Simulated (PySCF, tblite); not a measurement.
# C4H13FSSi2, a solvent cluster: infrared bands, interaction energy, NMR shifts and core binding energies, part 2 of 4

tblite 0.8.0 and PySCF 2.14.0. Atoms count from 0, parts from 1. The steps go on from the part before.

### 5 Shielding tensors: PBE0/pcSseg-1

The job: settings as JSON, then the geometry in Å.

```
{"job": {"kind": "nmr", "xc": "PBE0", "basis": "pcSseg-1"}, "charge": 0, "multiplicity": 1, "parts": [{"atoms": "0-18", "charge": 0, "multiplicity": 1}, {"atoms": "19-20", "charge": 0, "multiplicity": 1}]}
C      3.737128     1.184499    -0.643347
S      2.325614     0.237329    -1.286563
Si     1.427002    -0.460189     0.574345
Si    -0.602557    -1.440277     0.055028
C     -1.830728    -0.118850    -0.479258
C     -2.602979     0.643376     0.563316
C     -3.307394    -0.341444    -0.306017
H      3.385790     1.940379     0.052036
H      4.424972     0.504766    -0.150538
H      4.221947     1.651146    -1.494279
H      1.414547     0.764152     1.383464
H      2.489353    -1.288587     1.153349
H     -1.086272    -2.085413     1.284908
H     -0.509700    -2.478011    -0.980170
H     -1.556270     0.460709    -1.352976
H     -2.454390     0.387917     1.602426
H     -2.779294     1.695162     0.397630
H     -3.637697    -1.268765     0.137747
H     -3.971358     0.030003    -1.071913
F      0.285492     2.343479    -1.966979
H      0.986042     1.702773    -1.867218
```

With the program's defaults for keys left out, this is: GIAO PBE0/pcSseg-1 NMR shielding, non-relativistic, gas phase.

The program printed:

```text
coarse grid: 18368 points
cycle   1  E = -1236.3966045522  dE =  5.070e-01  |g| = 6.193e-01  |ddm| = 3.954e+00
cycle   2  E = -1236.3581847015  dE =  3.842e-02  |g| = 8.071e-01  |ddm| = 1.111e+00
cycle   3  E = -1236.4726272769  dE = -1.144e-01  |g| = 3.972e-02  |ddm| = 6.415e-01
cycle   4  E = -1236.4729114038  dE = -2.841e-04  |g| = 1.871e-02  |ddm| = 6.640e-02
cycle   5  E = -1236.4729965846  dE = -8.518e-05  |g| = 5.348e-03  |ddm| = 3.014e-02
cycle   6  E = -1236.4730033835  dE = -6.799e-06  |g| = 1.082e-03  |ddm| = 6.960e-03
final grid: 161872 points
cycle   7  E = -1236.5253499607  dE = -4.708e-05  |g| = 8.812e-03  |ddm| = 3.076e-02
cycle   8  E = -1236.5253379419  dE =  1.202e-05  |g| = 1.123e-02  |ddm| = 1.722e-02
cycle   9  E = -1236.5253688794  dE = -3.094e-05  |g| = 5.345e-04  |ddm| = 9.976e-03
cycle  10  E = -1236.5253689462  dE = -6.679e-08  |g| = 1.773e-04  |ddm| = 8.673e-04
cycle  11  E = -1236.5253689543  dE = -8.056e-09  |g| = 5.167e-05  |ddm| = 2.505e-04
cycle  12  E = -1236.5253689550  dE = -6.830e-10  |g| = 1.095e-05  |ddm| = 6.982e-05
converged SCF energy = -1236.5253689550

GIAO shielding tensors (ppm)
atom      isotropic    diamagn.    paramagn.     s11        s22        s33       span
  0 C      167.405     250.846     -83.441    151.680    159.904    190.631     38.951
  1 S      715.647    1062.104    -346.457    617.078    646.216    883.647    266.569
  2 Si     394.223     881.976    -487.753    352.467    372.467    457.736    105.269
  3 Si     412.435     881.852    -469.417    366.457    389.661    481.187    114.730
  4 C      194.793     250.979     -56.186    169.961    187.781    226.636     56.675
  5 C      181.331     250.278     -68.947    151.184    178.044    214.764     63.579
  6 C      180.054     257.787     -77.732    151.826    176.722    211.615     59.789
  7 H       29.618      30.509      -0.891     24.100     28.059     36.696     12.595
  8 H       29.493      28.676       0.816     23.962     26.920     37.597     13.635
  9 H       29.361      28.171       1.189     23.332     26.257     38.494     15.163
 10 H       27.076      32.195      -5.119     24.140     25.604     31.484      7.344
 11 H       27.150      30.723      -3.573     22.717     25.663     33.069     10.352
 12 H       28.403      31.024      -2.621     24.295     27.143     33.770      9.475
 13 H       27.319      30.057      -2.738     23.242     25.598     33.116      9.874
 14 H       31.429      33.180      -1.751     23.183     28.540     42.564     19.381
 15 H       31.595      31.737      -0.142     26.017     28.698     40.070     14.054
 16 H       30.892      30.783       0.109     25.305     26.423     40.947     15.642
 17 H       31.445      31.443       0.001     25.053     28.775     40.505     15.452
 18 H       30.886      30.480       0.406     24.629     26.687     41.341     16.712
 19 F      379.389     472.024     -92.634    309.431    328.975    499.761    190.331
 20 H       24.268      29.322      -5.054     10.460     13.600     48.744     38.284

== part 1 alone, relaxed ==
coarse grid: 16656 points
cycle   1  E = -1136.0910530209  dE =  5.477e-01  |g| = 3.779e-01  |ddm| = 3.849e+00
cycle   2  E = -1136.0763555268  dE =  1.470e-02  |g| = 4.529e-01  |ddm| = 9.179e-01
cycle   3  E = -1136.1323320260  dE = -5.598e-02  |g| = 4.146e-02  |ddm| = 5.367e-01
cycle   4  E = -1136.1327211847  dE = -3.892e-04  |g| = 1.460e-02  |ddm| = 5.893e-02
cycle   5  E = -1136.1327711662  dE = -4.998e-05  |g| = 5.273e-03  |ddm| = 2.174e-02
cycle   6  E = -1136.1327775247  dE = -6.359e-06  |g| = 1.137e-03  |ddm| = 5.916e-03
final grid: 144896 points
cycle   7  E = -1136.1751307046  dE = -3.231e-05  |g| = 8.777e-03  |ddm| = 2.872e-02
cycle   8  E = -1136.1751185938  dE =  1.211e-05  |g| = 1.113e-02  |ddm| = 1.708e-02
cycle   9  E = -1136.1751499355  dE = -3.134e-05  |g| = 5.115e-04  |ddm| = 9.911e-03
cycle  10  E = -1136.1751499998  dE = -6.429e-08  |g| = 1.645e-04  |ddm| = 8.671e-04
cycle  11  E = -1136.1751500074  dE = -7.651e-09  |g| = 4.731e-05  |ddm| = 2.540e-04
cycle  12  E = -1136.1751500080  dE = -6.212e-10  |g| = 1.014e-05  |ddm| = 6.914e-05
converged SCF energy = -1136.1751500080

GIAO shielding tensors (ppm)
atom      isotropic    diamagn.    paramagn.     s11        s22        s33       span
  0 C      167.873     250.758     -82.885    155.083    158.528    190.008     34.926
  1 S      732.008    1061.379    -329.371    626.891    638.824    930.307    303.416
  2 Si     398.141     881.400    -483.258    360.538    364.444    469.443    108.905
  3 Si     410.847     881.460    -470.613    365.862    388.869    477.809    111.947
  4 C      194.620     249.662     -55.042    169.910    187.163    226.787     56.876
  5 C      181.211     250.366     -69.155    151.303    177.323    215.007     63.703
  6 C      180.603     257.306     -76.703    151.895    176.725    213.191     61.296
  7 H       29.659      30.145      -0.486     24.053     27.729     37.193     13.140
  8 H       29.647      28.785       0.862     24.126     27.451     37.364     13.238
  9 H       29.489      28.545       0.944     23.422     26.461     38.585     15.164
 10 H       27.034      31.349      -4.314     23.739     25.284     32.080      8.340
 11 H       27.238      30.459      -3.221     23.206     25.636     32.871      9.666
 12 H       28.453      30.885      -2.433     24.475     27.356     33.527      9.053
 13 H       27.324      29.903      -2.579     23.201     25.744     33.026      9.824
 14 H       31.845      33.096      -1.251     23.812     29.756     41.968     18.156
 15 H       31.514      31.458       0.056     25.801     28.727     40.014     14.213
 16 H       30.975      30.648       0.328     25.485     26.232     41.210     15.725
 17 H       31.442      31.274       0.168     25.071     28.851     40.402     15.331
 18 H       30.900      30.485       0.416     24.778     26.532     41.391     16.613

== part 2 alone, relaxed ==
coarse grid: 1712 points
cycle   1  E = -100.2866323656  dE = -4.704e-02  |g| = 4.925e-01  |ddm| = 8.624e-01
cycle   2  E = -100.2714760339  dE =  1.516e-02  |g| = 6.275e-01  |ddm| = 4.911e-01
cycle   3  E = -100.3250745128  dE = -5.360e-02  |g| = 1.863e-02  |ddm| = 2.541e-01
cycle   4  E = -100.3251247807  dE = -5.027e-05  |g| = 3.379e-03  |ddm| = 8.876e-03
cycle   5  E = -100.3251261877  dE = -1.407e-06  |g| = 6.973e-05  |ddm| = 1.263e-03
final grid: 16976 points
cycle   6  E = -100.3344747634  dE = -9.106e-06  |g| = 2.986e-03  |ddm| = 6.101e-03
cycle   7  E = -100.3344741958  dE =  5.677e-07  |g| = 3.672e-03  |ddm| = 2.593e-03
cycle   8  E = -100.3344759558  dE = -1.760e-06  |g| = 3.110e-05  |ddm| = 1.416e-03
cycle   9  E = -100.3344759560  dE = -1.841e-10  |g| = 6.229e-06  |ddm| = 2.095e-05
converged SCF energy = -100.3344759560

GIAO shielding tensors (ppm)
atom      isotropic    diamagn.    paramagn.     s11        s22        s33       span
  0 F      404.798     465.023     -60.225    366.135    366.135    482.126    115.991
  1 H       28.811      28.843      -0.032     21.748     21.748     42.938     21.189
```

Wall time 2.2 min (1 thread of Arm Neoverse N1, shared host); peak memory 1.1 GiB.

Shifts follow as δ = σ(reference) − σ, with reference shieldings (ppm) from runs at the same level and on the same kind of geometry: 1H TMS 31.72, 13C TMS 186.9, 29Si TMS 349.2, 19F CFCl3 170.9, 33S CS2 504. The references are single molecules in the gas phase, so shifts against H2O, NH3, PH3, H3PO4 or CFCl3 are not on the usual liquid scales and can be off by tens of ppm.

```csv
atoms,environment,σ (ppm),δ (ppm)
C0,"carbon bonded to S, 3 H",167.4,19.5
C6,"carbon bonded to 2 C, 2 H",180.1,6.9
C5,"carbon bonded to 2 C, 2 H",181.3,5.6
C4,"carbon bonded to 2 C, Si, H",194.8,-7.9
H20,hydrogen on a fluorine,24.27,7.45
H10,"hydrogen on a silicon bonded to S, Si",27.08,4.64
H11,"hydrogen on a silicon bonded to S, Si",27.15,4.57
H13,"hydrogen on a silicon bonded to C, Si",27.32,4.40
H12,"hydrogen on a silicon bonded to C, Si",28.40,3.31
H9,hydrogen on a carbon bonded to S,29.36,2.36
H8,hydrogen on a carbon bonded to S,29.49,2.22
H7,hydrogen on a carbon bonded to S,29.62,2.10
H18,hydrogen on a carbon bonded to 2 C,30.89,0.83
H16,hydrogen on a carbon bonded to 2 C,30.89,0.82
H14,"hydrogen on a carbon bonded to 2 C, Si",31.43,0.29
H17,hydrogen on a carbon bonded to 2 C,31.44,0.27
H15,hydrogen on a carbon bonded to 2 C,31.59,0.12
S1,"sulfur bonded to C, Si",716,-212
Si2,"silicon bonded to S, Si, 2 H",394.2,-45.1
Si3,"silicon bonded to C, Si, 2 H",412.4,-63.3
F19,fluorine bonded to H,379.4,-208.4
```

The run also stored atomic charges by several schemes (e):

```csv
atoms,Mulliken,IAO,Hirshfeld,ESP fit
C0,-0.37,-0.50,-0.11,-0.37
S1,-0.39,-0.13,-0.03,-0.27
Si2,0.31,0.37,0.23,0.24
Si3,0.38,0.49,0.26,0.10
C4,-0.53,-0.41,-0.13,-0.12
C5,-0.21,-0.28,-0.08,-0.30
C6,-0.20,-0.28,-0.08,-0.34
F19,-0.35,-0.50,-0.27,-0.45
```

Mayer bond orders: C0–S1 0.97, S1–Si2 0.86, Si2–Si3 0.90, Si3–C4 0.88, C4–C5 0.96, C5–C6 0.97, C6–C4 0.96.

Ring of atoms C4, C5, C6: NICS(0) -45.6, NICS(1) -8.6, NICS(1)zz -23.3 ppm (means of both faces).

In rings of three or four atoms NICS is ruled by the nearby σ bonds, so it says little on aromaticity.

Against the parts alone, each relaxed by itself:

```csv
atom,σ alone (ppm),σ in the cluster,shift on binding (ppm)
F19,404.80,379.39,+25.41
S1,732.01,715.65,+16.36
Si2,398.14,394.22,+3.92
Si3,410.85,412.44,-1.59
C6,180.60,180.05,+0.55
H20,28.81,24.27,+4.54
H14,31.85,31.43,+0.42
H8,29.65,29.49,+0.15
H9,29.49,29.36,+0.13
```

### 6 Core-electron binding energies: SCAN, X2C

The job, as its differences from that of step 5:

```diff
@@ -1,2 +1,2 @@
-{"job": {"kind": "nmr", "xc": "PBE0", "basis": "pcSseg-1"}, "charge": 0, "multiplicity": 1, "parts": [{"atoms": "0-18", "charge": 0, "multiplicity": 1}, {"atoms": "19-20", "charge": 0, "multiplicity": 1}]}
+{"job": {"kind": "xps", "holes": 4}, "charge": 0, "multiplicity": 1, "parts": [{"atoms": "0-18", "charge": 0, "multiplicity": 1}, {"atoms": "19-20", "charge": 0, "multiplicity": 1}]}
 C      3.737128     1.184499    -0.643347
```

Level: delta-SCF UKS SCAN, pcX-2 on the ionised atom, pcseg-1 elsewhere, spin-free X2C.

The program printed:

```text
ground state, core basis on atom 0 (C), 220 functions
  cycle   1  E = -1239.20769307  |g| = 6.84e-01
  cycle   2  E = -1239.07413617  |g| = 1.05e+00
  cycle   3  E = -1239.31101207  |g| = 6.98e-02
  cycle   4  E = -1239.31220735  |g| = 2.96e-02
  cycle   5  E = -1239.31245817  |g| = 1.01e-02
  cycle   6  E = -1239.31248895  |g| = 3.26e-03
  cycle   7  E = -1239.31249239  |g| = 8.11e-04
  cycle   8  E = -1239.31249034  |g| = 3.01e-04
  E(ground) = -1239.39483871 Eh
hole in C 1s of atom 0
  cycle   1  E = -1228.02502263  |g| = 1.50e+00
  cycle   2  E = -1223.76571359  |g| = 2.66e+00
  cycle   3  E = -1228.11318631  |g| = 8.49e-01
  cycle   4  E = -1228.53939744  |g| = 3.45e-01
  cycle   5  E = -1228.59017507  |g| = 1.53e-01
  cycle   6  E = -1228.60033462  |g| = 4.07e-02
  cycle   7  E = -1228.60113192  |g| = 1.38e-02
  cycle   8  E = -1228.60121580  |g| = 6.13e-03
  cycle   9  E = -1228.60123727  |g| = 2.29e-03
  cycle  10  E = -1228.60124379  |g| = 1.10e-03
  cycle  11  E = -1228.60124476  |g| = 6.33e-04
  cycle  12  E = -1228.60124447  |g| = 2.36e-04
  E(ion) = -1228.68391745 Eh   <S^2> = 0.7745   hole on atom = 1.000   binding energy = 291.459 eV
ground state, core basis on atom 1 (S), 231 functions
  cycle   1  E = -1239.45984332  |g| = 4.05e-01
  cycle   2  E = -1239.45958287  |g| = 4.95e-02
  cycle   3  E = -1239.45868460  |g| = 7.53e-02
  cycle   4  E = -1239.46025429  |g| = 5.34e-03
  cycle   5  E = -1239.46025375  |g| = 2.89e-03
  cycle   6  E = -1239.46025749  |g| = 2.71e-04
  E(ground) = -1239.52857224 Eh
hole in S 2p of atom 1
  cycle   1  E = -1232.77673330  |g| = 1.53e+00
  cycle   2  E = -1230.66674299  |g| = 1.92e+00
  cycle   3  E = -1232.71951285  |g| = 8.93e-01
  cycle   4  E = -1233.20657178  |g| = 1.82e-01
  cycle   5  E = -1233.22415816  |g| = 1.22e-01
  cycle   6  E = -1233.23158286  |g| = 3.10e-02
  cycle   7  E = -1233.23208376  |g| = 1.28e-02
  cycle   8  E = -1233.23217030  |g| = 3.20e-03
  cycle   9  E = -1233.23217577  |g| = 1.04e-03
  cycle  10  E = -1233.23217800  |g| = 4.63e-04
  E(ion) = -1233.30666267 Eh   <S^2> = 0.7530   hole on atom = 1.001   binding energy = 169.307 eV
  2p3/2 = 169.047 eV   2p1/2 = 170.292 eV
ground state, core basis on atom 2 (Si), 231 functions
  cycle   1  E = -1239.40470854  |g| = 2.86e-01
  cycle   2  E = -1239.40459352  |g| = 4.10e-02
  cycle   3  E = -1239.40415609  |g| = 5.22e-02
  cycle   4  E = -1239.40493510  |g| = 8.42e-03
  cycle   5  E = -1239.40494996  |g| = 1.45e-03
  cycle   6  E = -1239.40495258  |g| = 1.86e-04
  E(ground) = -1239.44571468 Eh
hole in Si 2p of atom 2
  cycle   1  E = -1235.11512705  |g| = 1.24e+00
  cycle   2  E = -1233.12906889  |g| = 1.86e+00
  cycle   3  E = -1235.12751222  |g| = 7.10e-01
  cycle   4  E = -1235.45044326  |g| = 1.18e-01
  cycle   5  E = -1235.45588166  |g| = 7.52e-02
  cycle   6  E = -1235.45927643  |g| = 1.89e-02
  cycle   7  E = -1235.45948200  |g| = 7.73e-03
  cycle   8  E = -1235.45951253  |g| = 2.72e-03
  cycle   9  E = -1235.45951826  |g| = 9.07e-04
  cycle  10  E = -1235.45951978  |g| = 3.66e-04
  E(ion) = -1235.51251974 Eh   <S^2> = 0.7531   hole on atom = 1.002   binding energy = 107.028 eV
  2p3/2 = 106.772 eV   2p1/2 = 107.398 eV
ground state, core basis on atom 19 (F), 220 functions
  cycle   1  E = -1239.35724382  |g| = 1.14e-01
  cycle   2  E = -1239.35724430  |g| = 1.92e-02
  cycle   3  E = -1239.35717395  |g| = 2.41e-02
  cycle   4  E = -1239.35737109  |g| = 3.37e-03
  cycle   5  E = -1239.35737595  |g| = 6.45e-04
  cycle   6  E = -1239.35737707  |g| = 1.66e-04
  E(ground) = -1239.44195717 Eh
hole in F 1s of atom 19
  cycle   1  E = -1213.05792751  |g| = 2.57e+00
  cycle   2  E = -1212.79216697  |g| = 2.19e+00
  cycle   3  E = -1213.83502982  |g| = 4.45e-01
  cycle   4  E = -1213.86937016  |g| = 3.17e-01
  cycle   5  E = -1213.93765249  |g| = 4.60e-02
  cycle   6  E = -1213.93876239  |g| = 2.05e-02
  cycle   7  E = -1213.93902711  |g| = 4.42e-03
  cycle   8  E = -1213.93903508  |g| = 2.36e-03
  cycle   9  E = -1213.93904028  |g| = 5.19e-04
  cycle  10  E = -1213.93903919  |g| = 1.92e-04
  E(ion) = -1214.03035377 Eh   <S^2> = 0.7573   hole on atom = 1.000   binding energy = 691.485 eV

== part 1 alone, relaxed ==
ground state, core basis on atom 0 (C), 201 functions
  cycle   1  E = -1138.74398528  |g| = 5.02e-01
  cycle   2  E = -1138.65842307  |g| = 7.38e-01
  cycle   3  E = -1138.81681262  |g| = 6.87e-02
  cycle   4  E = -1138.81822262  |g| = 2.59e-02
  cycle   5  E = -1138.81842698  |g| = 9.39e-03
  cycle   6  E = -1138.81844946  |g| = 2.57e-03
  cycle   7  E = -1138.81845058  |g| = 7.29e-04
  cycle   8  E = -1138.81845414  |g| = 2.20e-04
  E(ground) = -1138.90456885 Eh
hole in C 1s of atom 0
  cycle   1  E = -1127.54539065  |g| = 1.50e+00
  cycle   2  E = -1123.49739487  |g| = 2.57e+00
  cycle   3  E = -1127.53409853  |g| = 9.24e-01
  cycle   4  E = -1128.06778413  |g| = 3.16e-01
  cycle   5  E = -1128.10730428  |g| = 1.66e-01
  cycle   6  E = -1128.12013106  |g| = 3.34e-02
  cycle   7  E = -1128.12082931  |g| = 1.15e-02
  cycle   8  E = -1128.12092118  |g| = 4.64e-03
  cycle   9  E = -1128.12093417  |g| = 2.45e-03
  cycle  10  E = -1128.12094152  |g| = 1.16e-03
  cycle  11  E = -1128.12094277  |g| = 6.87e-04
  cycle  12  E = -1128.12094312  |g| = 1.75e-04
  E(ion) = -1128.20770914 Eh   <S^2> = 0.7747   hole on atom = 1.000   binding energy = 291.076 eV
ground state, core basis on atom 1 (S), 212 functions
  cycle   1  E = -1138.96584273  |g| = 4.05e-01
  cycle   2  E = -1138.96562361  |g| = 4.76e-02
  cycle   3  E = -1138.96483513  |g| = 7.03e-02
  cycle   4  E = -1138.96624174  |g| = 5.48e-03
  cycle   5  E = -1138.96624446  |g| = 2.80e-03
  cycle   6  E = -1138.96624611  |g| = 2.74e-04
  E(ground) = -1139.03832732 Eh
hole in S 2p of atom 1
  cycle   1  E = -1132.30769277  |g| = 1.53e+00
  cycle   2  E = -1130.33677565  |g| = 1.84e+00
  cycle   3  E = -1132.25748298  |g| = 8.79e-01
  cycle   4  E = -1132.73266081  |g| = 1.87e-01
  cycle   5  E = -1132.75180547  |g| = 1.22e-01
  cycle   6  E = -1132.75954260  |g| = 3.30e-02
  cycle   7  E = -1132.76010947  |g| = 1.31e-02
  cycle   8  E = -1132.76019836  |g| = 3.28e-03
  cycle   9  E = -1132.76020558  |g| = 1.01e-03
  cycle  10  E = -1132.76020446  |g| = 4.49e-04
  E(ion) = -1132.83885683 Eh   <S^2> = 0.7532   hole on atom = 1.001   binding energy = 168.696 eV
  2p3/2 = 168.449 eV   2p1/2 = 169.697 eV
ground state, core basis on atom 2 (Si), 212 functions
  cycle   1  E = -1138.91102309  |g| = 2.86e-01
  cycle   2  E = -1138.91093604  |g| = 4.07e-02
  cycle   3  E = -1138.91055428  |g| = 4.90e-02
  cycle   4  E = -1138.91125129  |g| = 8.75e-03
  cycle   5  E = -1138.91126650  |g| = 1.20e-03
  cycle   6  E = -1138.91126641  |g| = 2.15e-04
  E(ground) = -1138.95592532 Eh
hole in Si 2p of atom 2
  cycle   1  E = -1134.63707127  |g| = 1.24e+00
  cycle   2  E = -1133.80231546  |g| = 1.54e+00
  cycle   3  E = -1134.79734564  |g| = 5.05e-01
  cycle   4  E = -1134.96413195  |g| = 1.60e-01
  cycle   5  E = -1134.97743140  |g| = 5.87e-02
  cycle   6  E = -1134.97970298  |g| = 1.22e-02
  cycle   7  E = -1134.97977501  |g| = 5.80e-03
  cycle   8  E = -1134.97979232  |g| = 2.10e-03
  cycle   9  E = -1134.97979437  |g| = 6.59e-04
  cycle  10  E = -1134.97979474  |g| = 2.41e-04
  E(ion) = -1135.03652676 Eh   <S^2> = 0.7531   hole on atom = 1.002   binding energy = 106.652 eV
  2p3/2 = 106.409 eV   2p1/2 = 107.033 eV

== part 2 alone, relaxed ==
ground state, core basis on atom 0 (F), 50 functions
  cycle   1  E = -100.49824136  |g| = 5.90e-01
  cycle   2  E = -100.41756799  |g| = 9.97e-01
  cycle   3  E = -100.54818077  |g| = 2.44e-02
  cycle   4  E = -100.54823869  |g| = 5.20e-03
  cycle   5  E = -100.54824136  |g| = 7.93e-04
  cycle   6  E = -100.54824106  |g| = 2.46e-05
  E(ground) = -100.54370950 Eh
hole in F 1s of atom 0
  cycle   1  E = -74.20331148  |g| = 2.56e+00
  cycle   2  E = -74.30814885  |g| = 1.99e+00
  cycle   3  E = -75.02757082  |g| = 2.13e-01
  cycle   4  E = -75.03444626  |g| = 1.33e-02
  cycle   5  E = -75.03446990  |g| = 5.32e-03
  cycle   6  E = -75.03447698  |g| = 7.63e-04
  cycle   7  E = -75.03447728  |g| = 1.56e-04
  E(ion) = -75.03689973 Eh   <S^2> = 0.7565   hole on atom = 1.000   binding energy = 694.076 eV
```

It took 3.9 min on 1 thread of Arm Neoverse N1, shared host; peak memory 0.66 GiB.

Binding energies by hole, beside the orbital energy of the ground state; the difference holds orbital relaxation and, for a density functional, its self-interaction error:

```csv
hole,stands for,environment,ΔSCF (eV; 2p as the shell's mean),−ε (eV),⟨S²⟩
C1s on C0,C0,"carbon bonded to S, 3 H",291.46,274.8,0.774
S2p on S1,S1,"sulfur bonded to C, Si",169.46,158.2,0.753
Si2p on Si2,Si2,"silicon bonded to S, Si, 2 H",106.98,96.8,0.753
F1s on F19,F19,fluorine bonded to H,691.48,665.2,0.757
```

With the spin-orbit splitting: S1 2p3/2 169.05, 2p1/2 170.29 eV; Si2 2p3/2 106.77, 2p1/2 107.40 eV. The table gives each 2p level as the mean over the whole 2p shell (two parts 2p3/2, one part 2p1/2), which differs a little from the single hole in the log.

Against the parts alone, each relaxed by itself:

```csv
hole,alone (eV),in the cluster,change (eV)
C1s on C0,291.08,291.46,+0.38
S2p on S1,168.86,169.46,+0.60
Si2p on Si2,106.62,106.98,+0.36
F1s on F19,694.08,691.48,-2.59
```

[end of part 2 of 4]
